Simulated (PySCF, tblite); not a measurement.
# C₆H₈B₂Cl₂: geometry, infrared bands and NMR shifts

Aim: predict the infrared bands and NMR shifts of C₆H₈B₂Cl₂ (`BC/C(C)=C\C#CB(Cl)Cl`).

The runs use tblite 0.8.0 and PySCF 2.14.0, with density-fitted response routines of our own; the level of theory stands in each step. All values are computed, except where a source is named. Atoms count from 0, in the outputs and in this text.

## Step 1: The starting structure

18 atoms, charge 0, multiplicity 1; geometry from: force field or distance geometry start.

Bonds of the start (Å): B0–C1 1.59, C1–C2 1.50, C2–C3 1.52, C2–C4 1.34, C4–C5 1.44, C5–C6 1.21, C6–B7 1.54, B7–Cl8 1.84, B7–Cl9 1.85, B0–H10 1.19, B0–H11 1.17, C1–H12 1.12, C1–H13 1.11, C3–H14 1.10, C3–H15 1.12, C3–H16 1.11, C4–H17 1.08.

## Step 2: Relaxing the molecule with GFN2-xTB

Job settings and geometry (Å):

```
{"job": {"kind": "relax", "xc": "GFN2-xTB", "basis": "xTB"}, "charge": 0, "multiplicity": 1}
B     -1.227900    -1.658700    -0.233200
C     -1.070800    -0.517800     0.863300
C     -0.883200     0.832100     0.231100
C     -2.068400     1.779100     0.143800
C      0.282000     1.236300    -0.280800
C      1.459100     0.410800    -0.279300
C      2.446400    -0.284300    -0.269800
B      3.692700    -1.181800    -0.245600
Cl     5.372400    -0.435200    -0.232300
Cl     3.488600    -3.008100    -0.037200
H     -2.136800    -1.607000    -1.000900
H     -0.450600    -2.534500    -0.307000
H     -0.203500    -0.757100     1.535500
H     -1.965200    -0.537300     1.515200
H     -2.278800     2.038000    -0.905800
H     -1.846800     2.703100     0.728500
H     -2.981800     1.315700     0.584400
H      0.363800     2.213000    -0.741600
```

Started as:

```
> OMP_NUM_THREADS=1 python probes_run.py task.json out
```

This one command runs all jobs of the session in turn.

The log of the run:

```text
step      E/eV     max force
  0    -774.37509    2.226
  1    -774.45636    4.415
  2    -774.62456    1.071
  3    -774.70896    1.005
  4    -774.73864    0.698
  5    -774.74768    0.268
  6    -774.75301    0.274
  7    -774.75640    0.154
  8    -774.75935    0.134
  9    -774.76142    0.128
 10    -774.76263    0.110
 11    -774.76357    0.092
 12    -774.76452    0.090
 13    -774.76534    0.075
 14    -774.76594    0.071
 15    -774.76646    0.064
 16    -774.76713    0.070
 17    -774.76797    0.083
 18    -774.76885    0.066
 19    -774.76968    0.075
 20    -774.77063    0.071
 21    -774.77198    0.113
 22    -774.77390    0.139
 23    -774.77609    0.117
 24    -774.77803    0.106
 25    -774.77939    0.075
 26    -774.78023    0.066
 27    -774.78090    0.058
 28    -774.78152    0.059
 29    -774.78215    0.051
 30    -774.78282    0.066
 31    -774.78355    0.075
 32    -774.78434    0.085
 33    -774.78524    0.092
 34    -774.78631    0.083
 35    -774.78759    0.106
 36    -774.78904    0.115
 37    -774.79054    0.090
 38    -774.79203    0.104
 39    -774.79350    0.105
 40    -774.79515    0.109
 41    -774.79710    0.119
 42    -774.79854    0.189
 43    -774.80023    0.116
 44    -774.80199    0.075
 45    -774.80371    0.084
 46    -774.80539    0.103
 47    -774.80869    0.128
 48    -774.81233    0.154
 49    -774.81585    0.154
 50    -774.81948    0.136
 51    -774.82270    0.145
 52    -774.82601    0.143
 53    -774.82623    0.238
 54    -774.83159    0.188
 55    -774.83411    0.143
 56    -774.83977    0.121
 57    -774.84191    0.107
 58    -774.84473    0.120
 59    -774.84632    0.100
 60    -774.84822    0.090
 61    -774.84974    0.083
 62    -774.85093    0.092
 63    -774.85201    0.094
 64    -774.85334    0.120
 65    -774.85522    0.145
 66    -774.85758    0.113
 67    -774.85929    0.098
 68    -774.86058    0.102
 69    -774.86228    0.112
 70    -774.86386    0.125
 71    -774.86569    0.173
 72    -774.86741    0.147
 73    -774.87010    0.097
 74    -774.87175    0.089
 75    -774.87370    0.078
 76    -774.87490    0.081
 77    -774.87596    0.070
 78    -774.87612    0.151
 79    -774.87768    0.081
 80    -774.87867    0.075
 81    -774.88067    0.092
 82    -774.88201    0.127
 83    -774.88364    0.134
 84    -774.88573    0.097
 85    -774.88726    0.064
 86    -774.88805    0.078
 87    -774.88873    0.067
 88    -774.88946    0.053
 89    -774.89001    0.047
 90    -774.89056    0.063
 91    -774.89116    0.060
 92    -774.89182    0.061
 93    -774.89257    0.060
 94    -774.89339    0.060
 95    -774.89426    0.060
 96    -774.89499    0.046
 97    -774.89543    0.043
 98    -774.89572    0.042
 99    -774.89603    0.036
100    -774.89634    0.036
101    -774.89660    0.029
102    -774.89678    0.032
103    -774.89696    0.031
104    -774.89716    0.030
105    -774.89733    0.022
106    -774.89742    0.040
107    -774.89745    0.061
108    -774.89749    0.015
109    -774.89754    0.022
110    -774.89761    0.043
111    -774.89767    0.039
112    -774.89773    0.021
113    -774.89780    0.022
114    -774.89789    0.047
115    -774.89800    0.056
116    -774.89808    0.038
117    -774.89813    0.018
118    -774.89817    0.021
119    -774.89822    0.042
120    -774.89830    0.047
121    -774.89839    0.032
122    -774.89846    0.016
123    -774.89853    0.032
124    -774.89863    0.046
125    -774.89875    0.048
126    -774.89889    0.032
127    -774.89904    0.024
128    -774.89919    0.041
129    -774.89935    0.052
130    -774.89949    0.039
131    -774.89961    0.024
132    -774.89971    0.023
133    -774.89977    0.029
134    -774.89984    0.024
135    -774.89991    0.016
136    -774.89997    0.018
137    -774.90002    0.019
138    -774.90005    0.012
139    -774.90006    0.006
```

Along the way: (not every step is listed)

```tsv
step	energy from step 0 (eV)	largest force (eV/Å)
0	0.0000	2.2262
1	-0.0813	4.4150
2	-0.2495	1.0713
3	-0.3339	1.0050
4	-0.3636	0.6982
5	-0.3726	0.2681
6	-0.3779	0.2737
7	-0.3813	0.1541
8	-0.3843	0.1339
20	-0.3955	0.0709
32	-0.4093	0.0853
44	-0.4269	0.0748
56	-0.4647	0.1207
68	-0.4855	0.1023
80	-0.5036	0.0749
92	-0.5167	0.0607
104	-0.5221	0.0305
116	-0.5230	0.0381
128	-0.5241	0.0409
134	-0.5248	0.0236
135	-0.5248	0.0164
136	-0.5249	0.0176
137	-0.5249	0.0191
138	-0.5250	0.0122
139	-0.5250	0.0061
```

Close pairs (by a distance rule), those that changed most:

```tsv
bond	before (Å)	after (Å)	change (Å)
B7–Cl9	1.849	1.735	-0.114
B7–Cl8	1.838	1.730	-0.109
C6–B7	1.536	1.490	-0.046
C4–C5	1.438	1.397	-0.041
C1–H12	1.123	1.095	-0.028
C2–C3	1.520	1.492	-0.027
C3–H16	1.115	1.090	-0.025
C3–H15	1.116	1.091	-0.025
```

The final coordinates are the input of the step that follows.

## Step 3: Infrared spectrum with GFN2-xTB

Job settings and geometry (Å):

```
{"job": {"kind": "ir", "xc": "GFN2-xTB", "basis": "xTB"}, "charge": 0, "multiplicity": 1}
B     -1.639823    -1.627745    -0.179795
C     -0.986162    -0.557470     0.772091
C     -0.805209     0.800692     0.182825
C     -2.024059     1.659800     0.123225
C      0.375728     1.225995    -0.300120
C      1.542791     0.459639    -0.257122
C      2.564739    -0.199318    -0.214879
B      3.804615    -1.023116    -0.153254
Cl     5.284982    -0.466843    -0.853618
Cl     3.783235    -2.570309     0.631594
H     -1.874454    -1.383274    -1.297751
H     -1.892256    -2.681165     0.256645
H     -0.011685    -0.962806     1.065653
H     -1.570210    -0.483178     1.694058
H     -1.836962     2.588691    -0.409847
H     -2.363244     1.899845     1.131569
H     -2.831195     1.121064    -0.372204
H      0.470410     2.205816    -0.750694
```

The log of the run:

```text
mode    cm-1     km/mol
  1      21.4      0.04
  2      33.8      0.08
  3      52.2      0.21
  4      72.0      0.20
  5     113.8      0.22
  6     117.1      2.27
  7     142.3      4.34
  8     186.6      0.05
  9     202.2      2.00
 10     219.8      1.11
 11     313.5      8.43
 12     338.4      0.35
 13     390.4      2.91
 14     411.2      1.33
 15     427.1      6.24
 16     455.5     20.47
 17     530.7      8.46
 18     551.2     13.44
 19     621.9     14.07
 20     720.0    114.20
 21     755.6     18.04
 22     812.3     17.30
 23     856.2     90.81
 24     898.7    216.17
 25     934.2    102.59
 26     970.4     11.21
 27    1010.7     12.79
 28    1022.9      3.95
 29    1099.8     35.42
 30    1187.6     55.11
 31    1193.1     17.16
 32    1231.8     96.96
 33    1268.1    122.10
 34    1327.4     67.19
 35    1399.7     15.04
 36    1419.8     16.95
 37    1469.7      8.38
 38    1476.7     19.12
 39    1643.5    302.75
 40    2247.4    742.32
 41    2651.1     89.98
 42    2689.8    107.21
 43    2939.9     11.48
 44    2958.2     23.18
 45    2995.5     22.81
 46    3016.6     26.98
 47    3043.2      0.81
 48    3047.4     52.27
```

Which atoms move in the most intense modes:

```tsv
cm⁻¹	km/mol	atoms
720	114.2	B7 84 %
899	216.2	C4 23 %, B7 18 %, C1 13 %
934	102.6	B7 21 %, C1 18 %, H10 13 %, C4 12 %
1232	97.0	H12 30 %, C1 27 %, H13 27 %
1268	122.1	C2 27 %, B7 16 %, C6 15 %, C5 12 %
1644	302.8	C2 51 %, C4 41 %
2247	742.3	C5 52 %, C6 46 %
2690	107.2	H11 48 %, H10 41 %, B0 11 %
```

## Step 4: NMR shieldings: PBE0/pcSseg-1

The job, as its differences from that of step 3:

```diff
@@ -1,2 +1,2 @@
-{"job": {"kind": "ir", "xc": "GFN2-xTB", "basis": "xTB"}, "charge": 0, "multiplicity": 1}
+{"job": {"kind": "nmr", "xc": "PBE0", "basis": "pcSseg-1"}, "charge": 0, "multiplicity": 1}
 B     -1.639823    -1.627745    -0.179795
```

Level: GIAO PBE0/pcSseg-1 NMR shielding, non-relativistic, gas phase.

The log of the run:

```text
coarse grid: 16896 points
cycle   1  E = -1202.7108658451  dE =  1.307e+00  |g| = 4.550e-01  |ddm| = 4.479e+00
cycle   2  E = -1202.7147252874  dE = -3.859e-03  |g| = 4.593e-01  |ddm| = 9.074e-01
cycle   3  E = -1202.7671534155  dE = -5.243e-02  |g| = 6.082e-02  |ddm| = 4.270e-01
cycle   4  E = -1202.7675087430  dE = -3.553e-04  |g| = 4.709e-02  |ddm| = 9.301e-02
cycle   5  E = -1202.7680240191  dE = -5.153e-04  |g| = 1.781e-02  |ddm| = 5.554e-02
cycle   6  E = -1202.7681087824  dE = -8.476e-05  |g| = 3.484e-03  |ddm| = 2.408e-02
cycle   7  E = -1202.7681111845  dE = -2.402e-06  |g| = 1.763e-03  |ddm| = 4.615e-03
final grid: 156136 points
cycle   8  E = -1202.8231586832  dE = -5.300e-05  |g| = 8.860e-03  |ddm| = 6.478e-02
cycle   9  E = -1202.8231435346  dE =  1.515e-05  |g| = 1.141e-02  |ddm| = 2.102e-02
cycle  10  E = -1202.8231769975  dE = -3.346e-05  |g| = 2.472e-03  |ddm| = 1.229e-02
cycle  11  E = -1202.8231785615  dE = -1.564e-06  |g| = 3.902e-04  |ddm| = 2.947e-03
cycle  12  E = -1202.8231785959  dE = -3.438e-08  |g| = 8.057e-05  |ddm| = 5.242e-04
cycle  13  E = -1202.8231785967  dE = -8.376e-10  |g| = 5.318e-05  |ddm| = 1.416e-04
cycle  14  E = -1202.8231785974  dE = -6.771e-10  |g| = 2.021e-05  |ddm| = 7.072e-05
converged SCF energy = -1202.8231785974

GIAO shielding tensors (ppm)
atom      isotropic    diamagn.    paramagn.     s11        s22        s33       span
  0 B        8.194     193.237    -185.043    -66.319    -37.113    128.013    194.332
  1 C      139.834     253.149    -113.315    118.128    144.365    157.008     38.880
  2 C        2.775     264.496    -261.720   -127.194    -25.881    161.401    288.595
  3 C      157.437     247.225     -89.788    143.048    144.226    185.036     41.988
  4 C       79.352     261.633    -182.280     -6.778    103.647    141.188    147.965
  5 C       63.686     258.239    -194.553    -17.245      3.099    205.204    222.450
  6 C       77.781     263.827    -186.046     -1.829     21.992    213.181    215.010
  7 B       59.664     195.560    -135.896     37.875     44.992     96.126     58.251
  8 Cl     685.352    1144.961    -459.609    392.609    765.368    898.080    505.470
  9 Cl     681.822    1147.671    -465.849    390.332    769.983    885.151    494.819
 10 H       23.859      30.541      -6.683     14.578     28.262     28.736     14.158
 11 H       23.654      30.170      -6.516     16.054     26.434     28.476     12.422
 12 H       27.960      33.034      -5.074     21.448     29.795     32.639     11.190
 13 H       29.049      31.414      -2.366     24.253     29.484     33.410      9.157
 14 H       29.580      29.717      -0.137     25.712     28.545     34.483      8.772
 15 H       29.603      28.462       1.142     25.965     27.797     35.049      9.084
 16 H       29.667      29.244       0.423     26.136     28.084     34.781      8.645
 17 H       25.897      32.403      -6.506     22.192     26.480     29.018      6.826
```

Wall time 97 s (1 thread of Arm Neoverse N1, shared host); peak memory 1 GiB.

The references, computed at this level on geometries of the same kind, shield at (ppm): ¹H TMS 31.72, ¹³C TMS 186.9, ¹¹B BF3·OEt2 100.1, ³⁵Cl HCl 950. Their shielding less the atom's gives the shift. The references are single molecules in the gas phase. Atoms listed in one row are averaged.

```tsv
atoms	environment	σ (ppm)	δ (ppm)	δ scaled to CDCl3
C2	fully substituted alkene carbon	2.8	184.1	177.8
C5	alkyne carbon	63.7	123.2	118.4
C6	alkyne carbon	77.8	109.1	104.6
C4	alkene CH	79.4	107.6	103.1
C1	allylic sp3 CH2 bonded to B	139.8	47.1	44.0
C3	allylic methyl carbon	157.4	29.5	26.9
H10, H11	hydrogen on a boron bonded to C	23.76	7.96	–
H17	hydrogen on an alkene CH	25.90	5.82	5.59
H12, H13	hydrogen on an allylic sp3 CH2 bonded to B	28.50	3.21	3.13
H14, H15, H16	hydrogen on an allylic methyl carbon	29.62	2.10	2.09
B0	boron bonded to C, 2 H	8.2	91.9	–
B7	boron bonded to C, 2 Cl	59.7	40.4	–
Cl8, Cl9	chlorine bonded to B	684	266	–
```

The scaled column applies a straight-line fit of computed shieldings to shifts measured in CDCl3, with any fitted terms for Cl, Br or S neighbours (root-mean-square error 0.16 ppm for H, 1.9 ppm for C).

The run also stored atomic charges by several schemes (e):

```tsv
atoms	Mulliken	IAO	Hirshfeld	ESP fit
B0	0.21	0.09	0.18	0.40
C1	-0.36	-0.42	-0.13	-0.14
C2	-0.33	0.11	0.06	0.29
C3	-0.15	-0.42	-0.11	-0.60
C4	-0.15	-0.22	-0.06	-0.35
C5	0.07	0.03	0.00	0.00
C6	-0.24	-0.20	-0.16	-0.15
B7	0.46	0.10	0.14	0.23
Cl8, Cl9	-0.18	-0.05	-0.07	-0.12
```

Mayer bond orders: B0–C1 0.97, C1–C2 1.08, C2–C3 1.07, C2–C4 1.73, C4–C5 1.21, C5–C6 2.36, C6–B7 1.15, B7–Cl8 1.12, B7–Cl9 1.10.

## Step 5: What came out

| quantity | value |
| --- | --- |
| strongest single infrared mode (GFN2-xTB) | 2247 cm⁻¹, 742 km/mol |
| zero-point energy (GFN2-xTB) | 76.5 kcal/mol |
| ¹³C shifts against TMS (PBE0/pcSseg-1) | 184.1, 123.2, 109.1, 107.6, 47.1, 29.5 ppm |
| ¹H shifts against TMS (PBE0/pcSseg-1, means over atoms taken as alike) | 7.96, 5.82, 3.21, 2.10 ppm |
| ¹¹B shifts against BF3·OEt2 (PBE0/pcSseg-1) | 91.9, 40.4 ppm |
| ³⁵Cl shifts against HCl (PBE0/pcSseg-1, means over atoms taken as alike) | 266 ppm |

In words: Over 139 steps the energy fell by 0.525 eV; of the close pairs, B7–Cl9 changed most, 1.849 to 1.735 Å. All 48 modes are real, so the xTB geometry is a minimum. The strongest single mode, at 2247 cm⁻¹, moves mainly C5 and C6. Unscaled tight-binding wavenumbers are off by several per cent, some by more. Its intensities can rank the bands wrongly. At PBE0/pcSseg-1: Shielding is most anisotropic at Cl8, Cl9 (span 500 ppm, paramagnetic term -463 ppm).
